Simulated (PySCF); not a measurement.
# C₆H₁₁FO: a tour of settings, part 2 of 2

PySCF 2.14.0. Atoms count from 0. Earlier steps stand in the parts before.

### 5 Spin-spin couplings: B97-2/STO-3G

What the job is given:

```
{"job": {"kind": "j", "xc": "B97-2", "basis": "STO-3G", "scf": {"aux": "def2-qzvpp-jkfit"}}, "charge": 0, "multiplicity": 1}
C     -2.334182    -0.522621    -0.478466
C     -1.086249    -0.185961     0.322241
C     -0.726738     1.307438     0.284510
O      0.672451     1.357082     0.511707
C      1.249753     0.290622    -0.147629
C      2.574982    -0.085988     0.489248
F      1.523920     0.695280    -1.467835
C      0.196452    -0.833246    -0.226384
H     -2.528274    -1.591964    -0.442612
H     -2.211600    -0.226904    -1.517977
H     -3.196971    -0.000521    -0.071199
H     -1.227917    -0.487911     1.364126
H     -0.962010     1.734561    -0.698882
H     -1.205093     1.900862     1.062890
H      2.405553    -0.410804     1.511039
H      3.040936    -0.882721    -0.083548
H      3.224512     0.784913     0.493903
H      0.506667    -1.699308     0.354204
H      0.074004    -1.133560    -1.266799
```

Method: B97-2/STO-3G indirect spin-spin coupling, non-relativistic, gas phase.

Output:

```text
final grid: 149152 points
cycle   1  E = -404.8914409035  dE =  1.086e+00  |g| = 5.897e-01  |ddm| = 5.343e+00
cycle   2  E = -404.8969477587  dE = -5.507e-03  |g| = 6.317e-01  |ddm| = 1.610e+00
cycle   3  E = -405.0109880099  dE = -1.140e-01  |g| = 3.649e-02  |ddm| = 8.039e-01
cycle   4  E = -405.0114313893  dE = -4.434e-04  |g| = 1.029e-02  |ddm| = 6.888e-02
cycle   5  E = -405.0114625939  dE = -3.120e-05  |g| = 2.765e-03  |ddm| = 1.731e-02
cycle   6  E = -405.0114651701  dE = -2.576e-06  |g| = 1.671e-04  |ddm| = 4.348e-03
cycle   7  E = -405.0114651782  dE = -8.098e-09  |g| = 8.562e-05  |ddm| = 3.782e-04
cycle   8  E = -405.0114651805  dE = -2.352e-09  |g| = 1.272e-05  |ddm| = 1.367e-04
cycle   9  E = -405.0114651806  dE = -5.059e-11  |g| = 4.777e-06  |ddm| = 2.411e-05
converged SCF energy = -405.0114651806

Indirect spin-spin couplings (Hz)
  i      j    bonds     total        FC       PSO       DSO        SD
  0 C    1 C    1     24.836    25.333    -0.730     0.233         -
  0 C    2 C    2     -0.411    -0.403    -0.042     0.035         -
  0 C    3 O    3      0.188     0.133     0.025     0.030         -
  0 C    4 C    3      0.908     0.927     0.009    -0.029         -
  0 C    7 C    2     -0.720    -0.696    -0.053     0.030         -
  0 C    8 H    1     97.544    96.913    -0.137     0.768         -
  0 C    9 H    1     98.102    97.445    -0.153     0.810         -
  0 C   10 H    1     96.905    96.272    -0.135     0.768         -
  0 C   11 H    2     -3.389    -3.259    -0.027    -0.104         -
  0 C   12 H    3      1.558     1.420    -0.044     0.183         -
  0 C   13 H    3      0.207     0.323     0.010    -0.126         -
  0 C   17 H    3      0.445     0.607     0.020    -0.182         -
  0 C   18 H    3      2.378     2.203    -0.048     0.222         -
  1 C    2 C    1     22.058    22.545    -0.785     0.298         -
  1 C    3 O    2      0.391     0.132     0.298    -0.040         -
  1 C    4 C    2     -0.588    -0.595    -0.094     0.101         -
  1 C    5 C    3      0.551     0.582     0.010    -0.041         -
  1 C    6 F    3     -0.045    -0.392     0.573    -0.078    -0.147
  1 C    7 C    1     24.726    25.211    -0.777     0.292         -
  1 C    8 H    2     -3.903    -3.850    -0.020    -0.033         -
  1 C    9 H    2     -4.204    -4.158    -0.035    -0.011         -
  1 C   10 H    2     -3.771    -3.717    -0.018    -0.035         -
  1 C   11 H    1    102.331   101.332    -0.277     1.276         -
  1 C   12 H    2     -2.380    -2.362    -0.090     0.073         -
  1 C   13 H    2     -2.383    -2.300    -0.062    -0.021         -
  1 C   15 H    4     -0.301    -0.131     0.062    -0.232         -
  1 C   17 H    2     -3.338    -3.290    -0.073     0.026         -
  1 C   18 H    2     -3.426    -3.415    -0.078     0.067         -
  2 C    3 O    1     17.379    16.293     1.276    -0.190         -
  2 C    4 C    2     -0.579    -0.432    -0.210     0.063         -
  2 C    5 C    3      1.681     1.767     0.001    -0.086         -
  2 C    6 F    3     -0.542    -0.792     0.400     0.012    -0.162
  2 C    7 C    2     -0.543    -0.501    -0.108     0.066         -
  2 C    8 H    3      4.968     5.217     0.104    -0.353         -
  2 C    9 H    3      1.095     0.983    -0.030     0.142         -
  2 C   10 H    3      0.740     0.594     0.020     0.126         -
  2 C   11 H    2     -3.784    -3.755    -0.105     0.076         -
  2 C   12 H    1    103.775   102.895    -0.401     1.281         -
  2 C   13 H    1    106.722   105.886    -0.362     1.198         -
  2 C   14 H    4     -0.439    -0.222    -0.003    -0.214         -
  2 C   16 H    4     -0.542    -0.235     0.037    -0.344         -
  2 C   17 H    3      2.022     2.311     0.062    -0.351         -
  2 C   18 H    3      0.129     0.268    -0.015    -0.124         -
  3 O    4 C    1     19.909    17.253     2.898    -0.242         -
  3 O    5 C    2     -4.210    -4.195     0.009    -0.024         -
  3 O    6 F    2    -19.564     0.059   -13.161    -0.106    -6.356
  3 O    7 C    2      0.477     0.206     0.302    -0.031         -
  3 O    8 H    4      0.222     0.077    -0.022     0.166         -
  3 O   11 H    3      0.238     0.144     0.105    -0.011         -
  3 O   12 H    2     -1.781    -1.475    -0.275    -0.030         -
  3 O   13 H    2     -7.426    -7.069    -0.324    -0.033         -
  3 O   14 H    3      0.404     0.460     0.009    -0.066         -
  3 O   15 H    3     -2.654    -2.843    -0.038     0.227         -
  3 O   16 H    3      0.210     0.380    -0.078    -0.093         -
  3 O   17 H    3      0.207     0.010     0.069     0.127         -
  3 O   18 H    3      0.474     0.247     0.055     0.172         -
  4 C    5 C    1     28.023    28.540    -0.845     0.329         -
  4 C    6 F    1   -217.874  -204.822   -19.274     1.570     4.653
  4 C    7 C    1     24.432    24.882    -0.818     0.368         -
  4 C    8 H    4     -0.247    -0.141     0.070    -0.176         -
  4 C   11 H    3      0.360     0.370     0.012    -0.022         -
  4 C   12 H    3     -0.263    -0.153    -0.166     0.055         -
  4 C   13 H    3      4.493     4.931     0.023    -0.461         -
  4 C   14 H    2     -3.805    -4.029     0.014     0.210         -
  4 C   15 H    2     -3.578    -3.785     0.009     0.198         -
  4 C   16 H    2     -4.947    -5.107    -0.034     0.194         -
  4 C   17 H    2     -2.314    -2.519    -0.035     0.240         -
  4 C   18 H    2     -4.004    -4.254    -0.016     0.266         -
  5 C    6 F    2     10.097     8.879     0.693     0.111     0.414
  5 C    7 C    2      1.001     1.020    -0.047     0.029         -
  5 C    9 H    5     -0.153     0.021     0.044    -0.218         -
  5 C   12 H    4     -0.417    -0.096     0.053    -0.374         -
  5 C   13 H    4     -0.447    -0.158     0.040    -0.330         -
  5 C   14 H    1     96.901    96.137    -0.130     0.894         -
  5 C   15 H    1    100.035    99.265    -0.122     0.892         -
  5 C   16 H    1     97.321    96.515    -0.089     0.896         -
  5 C   17 H    3      1.110     0.930    -0.048     0.228         -
  5 C   18 H    3      0.525     0.715     0.026    -0.217         -
  6 F    7 C    2     10.380     9.025     0.532     0.203     0.621
  6 F    8 H    5     -0.176    -0.015     0.540    -0.664    -0.037
  6 F    9 H    5      0.227    -0.022    -0.060     0.366    -0.056
  6 F   10 H    5     -0.285     0.020     0.570    -0.812    -0.063
  6 F   11 H    4      0.443     0.286     1.606    -1.417    -0.033
  6 F   12 H    4      2.073     1.202     0.151     0.934    -0.213
  6 F   13 H    4      0.390     0.696     1.273    -1.480    -0.099
  6 F   14 H    3      0.425     0.256     2.175    -1.742    -0.263
  6 F   15 H    3     -0.620    -2.002     1.606     0.315    -0.539
  6 F   16 H    3     -0.442    -1.772     1.602     0.278    -0.551
  6 F   17 H    3      0.943     0.028     2.333    -1.189    -0.229
  6 F   18 H    3     -2.898    -3.641     0.116     1.301    -0.674
  7 C    8 H    3      0.664     0.583    -0.021     0.102         -
  7 C    9 H    3      1.128     1.050    -0.052     0.130         -
  7 C   10 H    3      4.528     4.804     0.082    -0.358         -
  7 C   11 H    2     -3.725    -3.677    -0.108     0.060         -
  7 C   12 H    3      0.291     0.335    -0.024    -0.020         -
  7 C   13 H    3      2.548     2.871     0.084    -0.406         -
  7 C   14 H    3      0.349     0.287    -0.050     0.112         -
  7 C   15 H    3      0.405     0.324    -0.029     0.110         -
  7 C   16 H    3      3.528     3.837     0.082    -0.391         -
  7 C   17 H    1    101.064   100.186    -0.298     1.177         -
  7 C   18 H    1     99.418    98.475    -0.298     1.241         -
  8 H    9 H    2    -13.316   -11.487     0.515    -2.344         -
  8 H   10 H    2    -13.605   -11.691     0.548    -2.462         -
  8 H   11 H    3      1.801     2.025    -0.021    -0.202         -
  8 H   12 H    4     -1.584    -0.520     0.306    -1.369         -
  8 H   13 H    4     -1.426    -0.293     0.324    -1.457         -
  8 H   14 H    6     -0.381    -0.002     0.131    -0.510         -
  8 H   15 H    6     -0.404    -0.009     0.134    -0.530         -
  8 H   16 H    6     -0.791    -0.013     0.225    -1.003         -
  8 H   18 H    4      0.255    -0.276    -0.196     0.727         -
  9 H   10 H    2    -13.346   -11.525     0.513    -2.334         -
  9 H   11 H    3      8.348    10.435     0.535    -2.623         -
  9 H   12 H    4      1.591     0.109    -0.438     1.921         -
  9 H   13 H    4     -0.936    -0.145     0.193    -0.984         -
  9 H   14 H    6     -0.682    -0.004     0.210    -0.888         -
  9 H   15 H    6     -0.496    -0.006     0.146    -0.636         -
  9 H   16 H    6     -0.744    -0.007     0.194    -0.930         -
  9 H   17 H    4     -1.137    -0.194     0.236    -1.179         -
  9 H   18 H    4      1.398    -0.041    -0.428     1.866         -
 10 H   11 H    3      1.688     1.911    -0.019    -0.205         -
 10 H   13 H    4      0.285    -0.112    -0.143     0.540         -
 10 H   14 H    6     -0.588    -0.009     0.179    -0.758         -
 10 H   15 H    6     -0.748     0.004     0.224    -0.976         -
 10 H   16 H    6     -0.694     0.091     0.217    -1.003         -
 10 H   17 H    4     -1.333    -0.198     0.320    -1.455         -
 10 H   18 H    4     -1.582    -0.511     0.301    -1.372         -
 11 H   12 H    3      6.797     8.671     0.487    -2.362         -
 11 H   13 H    3      4.589     4.277    -0.195     0.506         -
 11 H   14 H    5      0.437     0.010    -0.161     0.588         -
 11 H   15 H    5     -0.649    -0.007     0.182    -0.824         -
 11 H   16 H    5     -0.824    -0.012     0.204    -1.016         -
 11 H   17 H    3      6.729     6.177    -0.302     0.854         -
 11 H   18 H    3      5.165     6.837     0.440    -2.112         -
 12 H   13 H    2     -8.814    -7.524     0.362    -1.652         -
 12 H   14 H    5     -1.165     0.047     0.290    -1.502         -
 12 H   15 H    5     -1.140    -0.012     0.269    -1.396         -
 12 H   16 H    5     -0.958     0.013     0.176    -1.147         -
 12 H   17 H    4     -1.819    -0.313     0.426    -1.932         -
 13 H   14 H    5     -0.603     0.011     0.075    -0.689         -
 13 H   15 H    5     -1.090     0.170     0.290    -1.549         -
 13 H   16 H    5     -0.904     0.039     0.144    -1.087         -
 13 H   17 H    4     -1.005     0.269     0.339    -1.613         -
 13 H   18 H    4     -1.863    -0.340     0.411    -1.935         -
 14 H   15 H    2    -12.985   -11.240     0.559    -2.304         -
 14 H   16 H    2    -13.295   -11.658     0.562    -2.199         -
 14 H   17 H    4      1.071    -0.081    -0.349     1.502         -
 14 H   18 H    4     -1.128    -0.087     0.283    -1.324         -
 15 H   16 H    2    -13.081   -11.428     0.574    -2.227         -
 15 H   17 H    4      0.644    -0.135    -0.243     1.022         -
 16 H   17 H    4     -1.440    -0.310     0.323    -1.453         -
 16 H   18 H    4     -1.306     0.006     0.336    -1.648         -
 17 H   18 H    2    -12.670   -11.500     0.367    -1.537         -
```

It took 5.4 s on 1 thread of AMD EPYC 9R14, shared host.

The basis is not made for couplings: without tight functions at the nuclei these values are rough.

In short: J(C4,F6) -217.9 Hz, J(C2,H13) 106.7 Hz, J(C2,H12) 103.8 Hz (means over like pairs).

### 6 Shielding tensors: BHandHLYP/STO-3G

Settings changed since step 5:

```diff
@@ -1,2 +1,2 @@
-{"job": {"kind": "j", "xc": "B97-2", "basis": "STO-3G", "scf": {"aux": "def2-qzvpp-jkfit"}}, "charge": 0, "multiplicity": 1}
+{"job": {"kind": "nmr", "xc": "BHandHLYP", "basis": "STO-3G", "pop": false, "grid": 4, "scf": {"conv": 1e-08}}, "charge": 0, "multiplicity": 1}
 C     -2.334182    -0.522621    -0.478466
```

With the program's defaults for keys left out, this is: GIAO BHandHLYP/STO-3G NMR shielding, non-relativistic, gas phase.

Output:

```text
final grid: 401536 points
cycle   1  E = -404.7256370498  dE =  1.370e+00  |g| = 5.976e-01  |ddm| = 5.291e+00
cycle   2  E = -404.8083782542  dE = -8.274e-02  |g| = 4.117e-01  |ddm| = 1.327e+00
cycle   3  E = -404.8562744352  dE = -4.790e-02  |g| = 2.497e-02  |ddm| = 5.162e-01
cycle   4  E = -404.8565576525  dE = -2.832e-04  |g| = 6.362e-03  |ddm| = 5.480e-02
cycle   5  E = -404.8565743376  dE = -1.669e-05  |g| = 1.709e-03  |ddm| = 1.363e-02
cycle   6  E = -404.8565753309  dE = -9.933e-07  |g| = 2.148e-04  |ddm| = 2.629e-03
cycle   7  E = -404.8565753619  dE = -3.100e-08  |g| = 5.620e-05  |ddm| = 6.484e-04
cycle   8  E = -404.8565753630  dE = -1.086e-09  |g| = 1.653e-05  |ddm| = 1.067e-04
converged SCF energy = -404.8565753630

GIAO shielding tensors (ppm)
atom      isotropic    diamagn.    paramagn.     s11        s22        s33       span
  0 C      217.075     243.286     -26.212    205.551    212.625    233.049     27.498
  1 C      202.339     245.694     -43.355    178.254    213.651    215.113     36.858
  2 C      175.776     248.707     -72.931    136.036    174.931    216.361     80.326
  3 O      338.389     376.641     -38.252    282.938    341.983    390.246    107.308
  4 C      147.442     250.976    -103.535    122.809    147.594    171.922     49.113
  5 C      218.389     244.386     -25.996    208.890    211.979    234.299     25.409
  6 F      398.411     458.148     -59.737    366.754    402.756    425.722     58.967
  7 C      197.451     248.572     -51.121    169.495    199.822    223.034     53.539
  8 H       32.227      30.013       2.214     26.646     29.170     40.867     14.221
  9 H       32.569      31.422       1.147     27.192     30.785     39.729     12.537
 10 H       32.348      29.520       2.829     26.655     29.088     41.301     14.646
 11 H       31.630      33.130      -1.500     26.645     28.698     39.547     12.903
 12 H       31.005      32.912      -1.907     26.173     29.454     37.389     11.215
 13 H       30.613      31.186      -0.573     25.214     28.189     38.435     13.220
 14 H       32.176      30.781       1.395     26.643     30.191     39.694     13.051
 15 H       32.109      29.857       2.252     26.667     29.359     40.302     13.635
 16 H       31.749      29.149       2.601     25.986     28.643     40.619     14.633
 17 H       31.672      33.941      -2.269     25.662     30.568     38.787     13.124
 18 H       31.786      34.078      -2.292     26.123     31.022     38.213     12.089
```

It took 9.5 s on 1 thread of AMD EPYC 9R14, shared host.

This run: δ C4 91.6, C2 63.2, C7 41.6, C1 36.7, H13 2.61, H12 2.22 ppm.

### 7 Comparing the runs: NMR shifts

Shifts (ppm) of some atoms, chosen among heavy atoms and hydrogens apart, with basis size and wall time:

```csv
run,C4,C2,C7,H13,H12,O3,F6,functions,time
KT2/pcSseg-1,126.8,80.2,51.0,4.31,3.93,149.1,-128.5,191,37 s
BHandHLYP/STO-3G,91.6,63.2,41.6,2.61,2.22,12.2,-64.3,51,9.5 s
```

### 8 Comparing the runs: spin-spin couplings

Couplings (Hz), each a mean over the pairs like the one named, with basis size and wall time:

```csv
run,C4–F6,C2–H13,C2–H12,C1–H11,C7–H17,C7–H18,C5–H14,functions,time
PBE0/IGLO-II,-280.8,137.7,134.1,123.6,124.2,124.2,119.1,242,33 s
B97-2/STO-3G,-217.9,106.7,103.8,102.3,101.1,99.4,98.1,51,5.4 s
```

### 9 Summary of results

This closing draws on all 2 parts.

```
                                                             quantity                                            value
                                13C shifts against TMS (KT2/pcSseg-1)          126.8, 80.2, 51.0, 40.0, 26.8, 18.8 ppm
1H shifts against TMS (KT2/pcSseg-1, means over atoms taken as alike)     4.31, 3.93, 2.33, 2.29, 1.88, 1.52, 1.12 ppm
                                17O shifts against H2O (KT2/pcSseg-1)                                        149.1 ppm
                              19F shifts against CFCl3 (KT2/pcSseg-1)                                       -128.5 ppm
                                       lowest singlet (KT2/def2-SVPD)                      6.94 eV (179 nm), f = 0.003
                         largest coupling of the table (PBE0/IGLO-II)                         1J(C,F) C4–F6, -280.8 Hz
                                             range of the shift of O3                                12.2 to 149.1 ppm
                              range of J(C4,F6), mean over like pairs                              -280.8 to -217.9 Hz
                                        property runs in this session  5, of which 0 failed and 2 gave unsound results
```

In words: Single values in the summary come from the first sound run of each kind (KT2/pcSseg-1; KT2/def2-SVPD; PBE0/IGLO-II), which need not be the best level. At KT2/pcSseg-1: Shielding is most anisotropic at F6 (span 195 ppm, paramagnetic term -219 ppm). The lowest singlet, at 6.94 eV, is HOMO→LUMO 1.00 and is weak. Of the pairs tabulated at PBE0/IGLO-II, C4–F6 couples most strongly (-280.8 Hz; Fermi contact -303.1 Hz). Couplings across rotatable bonds belong to this one conformer; where others are populated, the observed values are averages. Across the 2 runs the shift of O3 moves most, between 12.2 (BHandHLYP/STO-3G) and 149.1 ppm (KT2/pcSseg-1). A minimal basis is unusable for shieldings, so that end is no result. The coupling C4–F6, as a mean over pairs of its kind, runs from -280.8 Hz (PBE0/IGLO-II) to -217.9 Hz (B97-2/STO-3G). Couplings from bases without tight functions are rough.
